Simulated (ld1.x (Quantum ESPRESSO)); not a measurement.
# Pseudopotential generation for F: TM, LDA (PW92)

Do these settings give a usable potential? It is generated, then checked for transferability, scattering, ghosts and hardness.

Method: ld1.x (Quantum ESPRESSO) 7.5, LDA (PW92), scalar-relativistic.

### 1 Settings

The settings as typed:

```
element                 : fluorine (F, Z = 9)
type                    : norm-conserving Troullier–Martins (Kleinman–Bylander form)
frozen core             : [He]
valence charge          : 7
reference configuration : 2s2 2p5
partial waves           : 2s (bound): rc 0.70 bohr; 2p (bound): rc 1.25 bohr; 3d channel at 0.05 Ry: rc 1.00 bohr
local potential         : the d channel
core correction         : not asked for
```

### 2 Generating the potential

Input file F.in:

```
 &input
   title='F', zed=9., rel=1, dft='PW', iswitch=3,
   config='[He] 2s2 2p5 3d-2',
   nld=3, rlderiv=1.35, eminld=-4.0, emaxld=5.0, deld=0.02
 /
 &inputp
   pseudotype=2, tm=.true., lloc=2,
   nlcc=.false.,
   file_pseudopw='F.UPF', file_wfcaegen='ae.wfc', file_wfcncgen='nc.wfc', file_beta='beta', file_chi='chi'
 /
3
2S  1  0   2.00   0.00  0.70  0.70  0.0
2P  2  1   5.00   0.00  1.25  1.25  0.0
3D  3  2  -2.00   0.05  1.00  1.00  0.0
 &test
   configts(1)='2s2 2p5'
 /
```

The run is started by

```
ld1.x < F.in > F.out
```

The output, F.out (without the banner and most projector matrices):

```text
     Program LD1 v.7.5
     --------------------------- All-electron run ----------------------------

     F
     scalar relativistic calculation

     atomic number is  9.00
     dft =PW   lsd =0 sic =0 latt =0  beta=0.20 tr2=1.0E-14
     Exchange-correlation= PW
                           (   1   4   0   0   0   0   0)
     mesh =1105 r(mesh) =  99.76081 a.u. xmin = -7.00 dx = 0.01250
     1 Ry =  13.60569312 eV, c = 137.03599908

     n l     nl                  e(Ry)          e(Ha)          e(eV)
     1 0     1S 1( 2.00)       -48.4315       -24.2158      -658.9448
     2 0     2S 1( 2.00)        -2.1792        -1.0896       -29.6490
     2 1     2P 1( 5.00)        -0.8302        -0.4151       -11.2953

     final scf error:  5.0E-15 reached in  40 iterations

     Etot =    -198.377594 Ry,     -99.188797 Ha,   -2699.064669 eV

     Ekin =     197.872565 Ry,      98.936283 Ha,    2692.193401 eV
     Encl =    -476.135291 Ry,    -238.067645 Ha,   -6478.150648 eV
     Eh   =      99.142751 Ry,      49.571376 Ha,    1348.905851 eV
     Exc  =     -19.257620 Ry,      -9.628810 Ha,    -262.013274 eV

     normalization and overlap integrals

     s(1S/1S) =  1.000000  <r> =   0.1772  <r2> =    0.0424  r(max) =   0.1154
     s(2S/2S) =  1.000000  <r> =   1.0100  <r2> =    1.2456  r(max) =   0.7713
     s(2P/2P) =  1.000000  <r> =   1.1044  <r2> =    1.6353  r(max) =   0.7066

     ------------------------ End of All-electron run ------------------------

     --------------------- Generating NC pseudopotential ---------------------

      Generating local pot.: lloc=2, matching radius rcloc =   1.0000

      Wfc   2S  rcut= 0.707  Using Troullier-Martins method

      Wfc   2P  rcut= 1.256  Using Troullier-Martins method

     ------------------- End of pseudopotential generation -------------------

     [... the all-electron block is printed once more ...]


     Computing logarithmic derivative in   1.34520
     Computing logarithmic derivative in   1.34520
     Computing the partial wave expansion
     R is outside the sphere for l=    0 j= 0.00
     R is outside the sphere for l=    1 j= 0.00
       no projector for channel:   2

     ---------------------- Testing the pseudopotential ----------------------

     F
     scalar relativistic calculation

     atomic number is  9.00   valence charge is  7.00
     dft =PW   lsd =0 sic =0 latt =0  beta=0.20 tr2=1.0E-14
     mesh =1105 r(mesh) =  99.76081 xmin = -7.00 dx = 0.01250

     n l     nl             e AE (Ry)        e PS (Ry)    De AE-PS (Ry)
     1 0     2S   1( 2.00)       -2.17916       -2.17923        0.00006
     2 1     2P   1( 5.00)       -0.83019       -0.83020        0.00001

     eps = 7.2E-15  iter =  5

     Etot =    -198.377594 Ry,     -99.188797 Ha,   -2699.064669 eV
     Etotps =   -47.743451 Ry,     -23.871726 Ha,    -649.582746 eV

     Ekin =      33.766378 Ry,      16.883189 Ha,     459.414978 eV
     Encl =    -114.458395 Ry,     -57.229197 Ha,   -1557.285795 eV
     Ehrt =      41.949007 Ry,      20.974503 Ha,     570.745312 eV
     Ecxc =      -8.690644 Ry,      -4.345322 Ha,    -118.242238 eV
     Epseu=      -0.309797 Ry,      -0.154898 Ha,      -4.215003 eV

     ---------------------- End of pseudopotential test ----------------------
```

Wall time 1.1 s (1 thread of Neoverse-V1, shared host). This counts the later configuration tests of the new file too.

All-electron and pseudo partial waves u(r) = r·R(r), from the program's wave files:

```tsv
r (bohr)	2p AE	2p PS
0.062	0.0628	0.0243
0.125	0.1964	0.0960
0.188	0.3473	0.2067
0.250	0.4875	0.3415
0.312	0.6086	0.4871
0.375	0.7084	0.6303
0.438	0.7848	0.7552
0.500	0.8391	0.8508
0.562	0.8751	0.9155
0.625	0.8961	0.9503
0.688	0.9040	0.9590
0.750	0.9017	0.9485
0.812	0.8915	0.9261
0.875	0.8749	0.8968
0.938	0.8536	0.8653
1.000	0.8293	0.8344
1.062	0.8027	0.8043
1.125	0.7740	0.7743
1.188	0.7444	0.7444
1.250	0.7148	0.7148
1.312	0.6852	0.6852
1.375	0.6553	0.6553
1.438	0.6258	0.6258
1.500	0.5975	0.5975
1.562	0.5698	0.5698
1.625	0.5426	0.5426
```

### 3 Configuration tests

Input file F.test.in:

```
 &input
   title='F', zed=9., rel=1, dft='PW', iswitch=2,
   config='[He] 2s2 2p5 3d-2'
 /
 &test
   file_pseudo='F.UPF', nconf=10,
   configts(1)='2s2 2p5',
   configts(2)='2s2 2p4',
   configts(3)='2s2 2p3',
   configts(4)='2s2 2p2',
   configts(5)='2s2 2p4.5',
   configts(6)='2s2 2p5.3',
   configts(7)='2s2 2p1',
   configts(8)='2s1 2p6',
   configts(9)='2s2 2p5', lsdts(9)=1,
   configts(10)='2s2 2p4', lsdts(10)=1
 /
```

The run is started by

```
ld1.x < F.test.in > F.test.out
```

F.test.out, the pseudopotential blocks:

```text
     ---------------------- Testing the pseudopotential ----------------------

     F
     scalar relativistic calculation

     atomic number is  9.00   valence charge is  7.00
     dft =PW   lsd =0 sic =0 latt =0  beta=0.20 tr2=1.0E-14
     mesh =1105 r(mesh) =  99.76081 xmin = -7.00 dx = 0.01250

     n l     nl             e AE (Ry)        e PS (Ry)    De AE-PS (Ry)
     1 0     2S   1( 2.00)       -2.17916       -2.17923        0.00006
     2 1     2P   1( 5.00)       -0.83019       -0.83020        0.00001

     eps = 3.8E-17  iter =  4

     Etot =    -198.377594 Ry,     -99.188797 Ha,   -2699.064669 eV
     Etotps =   -47.743452 Ry,     -23.871726 Ha,    -649.582754 eV

     Ekin =      33.766377 Ry,      16.883189 Ha,     459.414967 eV
     Encl =    -114.458395 Ry,     -57.229197 Ha,   -1557.285791 eV
     Ehrt =      41.949007 Ry,      20.974503 Ha,     570.745311 eV
     Ecxc =      -8.690644 Ry,      -4.345322 Ha,    -118.242238 eV
     Epseu=      -0.309797 Ry,      -0.154898 Ha,      -4.215003 eV

     ---------------------- End of pseudopotential test ----------------------

     ---------------------- Testing the pseudopotential ----------------------

     F
     [...]
     n l     nl             e AE (Ry)        e PS (Ry)    De AE-PS (Ry)
     1 0     2S   1( 2.00)       -3.46006       -3.46206        0.00200
     2 1     2P   1( 4.00)       -2.09172       -2.08914       -0.00258

     eps = 1.1E-15  iter =  9

     Etot =    -196.940115 Ry,     -98.470057 Ha,   -2679.506764 eV
     Etotps =   -46.306691 Ry,     -23.153345 Ha,    -630.034621 eV
     dEtot_ae =       1.437480 Ry
     dEtot_ps =       1.436761 Ry,   Delta E=       0.000718 Ry

     [...]
     ---------------------- End of pseudopotential test ----------------------

     ---------------------- Testing the pseudopotential ----------------------

     F
     [...]
     n l     nl             e AE (Ry)        e PS (Ry)    De AE-PS (Ry)
     1 0     2S   1( 2.00)       -4.96952       -4.96989        0.00037
     2 1     2P   1( 3.00)       -3.61028       -3.59494       -0.01534  !

     eps = 4.4E-16  iter =  7

     Etot =    -194.109079 Ry,     -97.054540 Ha,   -2640.988564 eV
     Etotps =   -43.483224 Ry,     -21.741612 Ha,    -591.619408 eV
     dEtot_ae =       4.268515 Ry
     dEtot_ps =       4.260227 Ry,   Delta E=       0.008288 Ry

     [...]
     ---------------------- End of pseudopotential test ----------------------

     ---------------------- Testing the pseudopotential ----------------------

     F
     [...]
     n l     nl             e AE (Ry)        e PS (Ry)    De AE-PS (Ry)
     1 0     2S   1( 2.00)       -6.67111       -6.65947       -0.01164  !
     2 1     2P   1( 2.00)       -5.35437       -5.30493       -0.04945  !

     eps = 1.5E-16  iter =  7

     Etot =    -189.644761 Ry,     -94.822381 Ha,   -2580.248426 eV
     Etotps =   -39.048792 Ry,     -19.524396 Ha,    -531.285878 eV
     dEtot_ae =       8.732833 Ry
     dEtot_ps =       8.694660 Ry,   Delta E=       0.038173 Ry

     [...]
     ---------------------- End of pseudopotential test ----------------------

     ---------------------- Testing the pseudopotential ----------------------

     F
     [...]
     n l     nl             e AE (Ry)        e PS (Ry)    De AE-PS (Ry)
     1 0     2S   1( 2.00)       -2.78764       -2.78880        0.00115
     2 1     2P   1( 4.50)       -1.42591       -1.42534       -0.00057

     eps = 8.0E-15  iter = 10

     Etot =    -197.816709 Ry,     -98.908354 Ha,   -2691.433431 eV
     Etotps =   -47.182625 Ry,     -23.591312 Ha,    -641.952314 eV
     dEtot_ae =       0.560886 Ry
     dEtot_ps =       0.560827 Ry,   Delta E=       0.000059 Ry

     [...]
     ---------------------- End of pseudopotential test ----------------------

     ---------------------- Testing the pseudopotential ----------------------

     F
     [...]
     n l     nl             e AE (Ry)        e PS (Ry)    De AE-PS (Ry)
     1 0     2S   1( 2.00)       -1.84976       -1.84926       -0.00051
     2 1     2P   1( 5.30)       -0.51071       -0.51072        0.00001

     eps = 1.1E-15  iter = 13

     Etot =    -198.577940 Ry,     -99.288970 Ha,   -2701.790515 eV
     Etotps =   -47.943823 Ry,     -23.971912 Ha,    -652.308948 eV
     dEtot_ae =      -0.200346 Ry
     dEtot_ps =      -0.200372 Ry,   Delta E=       0.000026 Ry

     [...]
     ---------------------- End of pseudopotential test ----------------------

     ---------------------- Testing the pseudopotential ----------------------

     F
     [...]
     n l     nl             e AE (Ry)        e PS (Ry)    De AE-PS (Ry)
     1 0     2S   1( 2.00)       -8.54051       -8.49710       -0.04341  !
     2 1     2P   1( 1.00)       -7.30165       -7.18224       -0.11941  !

     eps = 2.2E-18  iter =  7

     Etot =    -183.332949 Ry,     -91.666474 Ha,   -2494.371840 eV
     Etotps =   -32.817519 Ry,     -16.408759 Ha,    -446.505088 eV
     dEtot_ae =      15.044645 Ry
     dEtot_ps =      14.925933 Ry,   Delta E=       0.118712 Ry

     [...]
     ---------------------- End of pseudopotential test ----------------------

     ---------------------- Testing the pseudopotential ----------------------

     F
     [...]
     n l     nl             e AE (Ry)        e PS (Ry)    De AE-PS (Ry)
     1 0     2S   1( 1.00)       -2.21471       -2.21289       -0.00183
     2 1     2P   1( 6.00)       -0.86015       -0.86209        0.00194

     eps = 5.6E-16  iter =  7

     Etot =    -197.025824 Ry,     -98.512912 Ha,   -2680.672904 eV
     Etotps =   -46.393525 Ry,     -23.196763 Ha,    -631.216068 eV
     dEtot_ae =       1.351770 Ry
     dEtot_ps =       1.349927 Ry,   Delta E=       0.001843 Ry

     [...]
     ---------------------- End of pseudopotential test ----------------------

     ---------------------- Testing the pseudopotential ----------------------

     F
     [...]
     n l     nl             e AE (Ry)        e PS (Ry)    De AE-PS (Ry)
     1 0     2S   1( 1.00)       -2.23352       -2.23839        0.00487
     2 1     2P   1( 3.00)       -0.88314       -0.88679        0.00365
     1 0     2S   2( 1.00)       -2.11374       -2.10813       -0.00561  !
     2 1     2P   2( 2.00)       -0.76702       -0.76274       -0.00428

     eps = 6.2E-15  iter = 12

     Etot =    -198.406610 Ry,     -99.203305 Ha,   -2699.459451 eV
     Etotps =   -47.774446 Ry,     -23.887223 Ha,    -650.004458 eV
     dEtot_ae =      -0.029016 Ry
     dEtot_ps =      -0.030995 Ry,   Delta E=       0.001979 Ry

     [...]
     ---------------------- End of pseudopotential test ----------------------

     ---------------------- Testing the pseudopotential ----------------------

     F
     [...]
     n l     nl             e AE (Ry)        e PS (Ry)    De AE-PS (Ry)
     1 0     2S   1( 1.00)       -3.57113       -3.58315        0.01202  !
     2 1     2P   1( 3.00)       -2.20563       -2.21073        0.00510  !
     1 0     2S   2( 1.00)       -3.29539       -3.28211       -0.01328  !
     2 1     2P   2( 1.00)       -1.92429       -1.90943       -0.01486  !

     eps = 5.1E-15  iter = 14

     Etot =    -197.080076 Ry,     -98.540038 Ha,   -2681.411028 eV
     Etotps =   -46.456456 Ry,     -23.228228 Ha,    -632.072290 eV
     dEtot_ae =       1.297519 Ry
     dEtot_ps =       1.286995 Ry,   Delta E=       0.010523 Ry

     [...]
     ---------------------- End of pseudopotential test ----------------------
```

Excitation and ionisation energies from 2s2 2p5, with the error of the potential. Spin-polarised rows fill open shells by Hund's rule and count from the unpolarised reference.

| valence configuration | charge | ΔE all-electron (eV) | error AE − PS (meV) |
| --- | --- | --- | --- |
| 2s2 2p4 | +1 | 19.558 | +9.8 |
| 2s2 2p3 | +2 | 58.076 | +113 |
| 2s2 2p2 | +3 | 118.816 | +519 |
| 2s2 2p4.5 | +0.5 | 7.631 | +0.8 |
| 2s2 2p5.3 | -0.3 | -2.726 | +0.4 |
| 2s2 2p1 | +4 | 204.693 | +1615 |
| 2s1 2p6 | 0 | 18.392 | +25 |
| 2s2 2p5 (spin-polarised) | 0 | -0.395 | +27 |
| 2s2 2p4 (spin-polarised) | +1 | 17.654 | +143 |

### 4 Scattering by logarithmic derivatives

Taken from the files of the generation run. The phase is arctan(r·u′/u) with u = r·R, unwrapped, with energies in Ry. A pole is an energy at which the radial function vanishes at the test radius. The pseudo phase is shifted by a multiple of π to meet the all-electron one at the reference energy. Levels narrower than the energy grid can be missing from the poles. The last column is the largest difference on the grid between −1 and +1 Ry.

```tsv
channel	radius (bohr)	reference (Ry)	poles AE	poles PS	window around the reference with phases within 0.05 rad (Ry)	largest difference near zero (rad)
s	1.34	-2.18	0.06	0.05	the whole range	0.001
p	1.34	-0.83	1.09	1.12	the whole range	0.003
d	1.34	0.05	none	none	the whole range	0.000
```

Phases (rad) along the scan:

```tsv
E (Ry)	p AE	p PS	d AE	d PS
-4.00	1.118	1.119	1.280	1.280
-3.52	1.065	1.067	1.270	1.270
-3.04	0.989	0.991	1.258	1.258
-2.56	0.871	0.873	1.245	1.245
-2.08	0.665	0.667	1.231	1.231
-1.60	0.269	0.271	1.214	1.214
-1.12	-0.383	-0.383	1.196	1.196
-0.64	-0.949	-0.949	1.174	1.174
-0.16	-1.254	-1.253	1.149	1.149
0.32	-1.421	-1.419	1.120	1.120
0.80	-1.524	-1.521	1.085	1.085
1.28	-1.596	-1.593	1.042	1.042
1.76	-1.652	-1.647	0.989	0.989
2.24	-1.698	-1.692	0.921	0.921
2.72	-1.740	-1.732	0.834	0.834
3.20	-1.779	-1.769	0.717	0.717
3.68	-1.819	-1.806	0.558	0.558
4.16	-1.861	-1.843	0.343	0.344
4.64	-1.907	-1.884	0.066	0.068
```

### 5 Plane-wave convergence, by spherical Bessel functions

This step uses the generator's waves and projectors in a separate script. Basis: spherical Bessel functions vanishing at 20 bohr, q² up to the cutoff; potential fixed at the reference.

All-electron valence levels (Ry): 2s -2.1792, 2p -0.8302. The lowest levels of each channel (Ry) by cutoff; the last column sums, over occupied levels, occupation times the distance from the level at 400 Ry. A positive value at high cutoff is not a bound level.

```tsv
cutoff (Ry)	s #1	p #1	d #1	f #1	Σ f·Δε (mRy)
8	-1.9013	-0.0135	0.0809	0.1213	4639.1
15	-1.9775	-0.1420	0.0809	0.1213	3844.1
25	-1.9889	-0.3573	0.0809	0.1213	2745.2
40	-2.0638	-0.6263	0.0809	0.1213	1250.1
55	-2.1239	-0.7728	0.0809	0.1213	397.5
80	-2.1650	-0.8275	0.0809	0.1213	41.6
110	-2.1747	-0.8298	0.0809	0.1213	11.0
140	-2.1750	-0.8300	0.0809	0.1213	9.2
160	-2.1756	-0.8301	0.0809	0.1213	7.4
230	-2.1785	-0.8302	0.0809	0.1213	1.3
260	-2.1789	-0.8302	0.0809	0.1213	0.4
350	-2.1791	-0.8302	0.0809	0.1213	0.1
400	-2.1791	-0.8302	0.0809	0.1213	0.0
```

The sum stays within 10 mRy from 140 Ry and within 1 mRy from 260 Ry. The sum leaves out empty levels, which can need more. Ghost test: no level below the all-electron spectrum of its channel (s, p, d, f tested).

### 6 Outcome

| quantity | value |
| --- | --- |
| cutoffs for 10 and 1 mRy, occupied levels | 140 Ry and 260 Ry |
| bound ghosts | none found |
| largest test error (AE − PS), unpolarised tests | +1615 meV, for 2s2 2p1 |
| largest phase difference near zero energy, channels read | 0.003 rad |

In words: The worst unpolarised test, 2s2 2p1, is off by 1615 meV on 204.7 eV; by total energies transferability rates as poor. That test lies far up in energy; among those under 40 eV, nearer to bonding, the largest error is 25 meV. It counts as very hard, with 140 Ry needed at the looser tolerance. The slowest occupied level is 2s: taken alone it needs 230 Ry to come within 1 mRy, against 90 Ry for 2p. No bound ghost shows below the valence levels. Near zero energy the phases of the channels with partial waves agree within 0.003 rad. These are tests on the free atom; a crystal test is still owed.
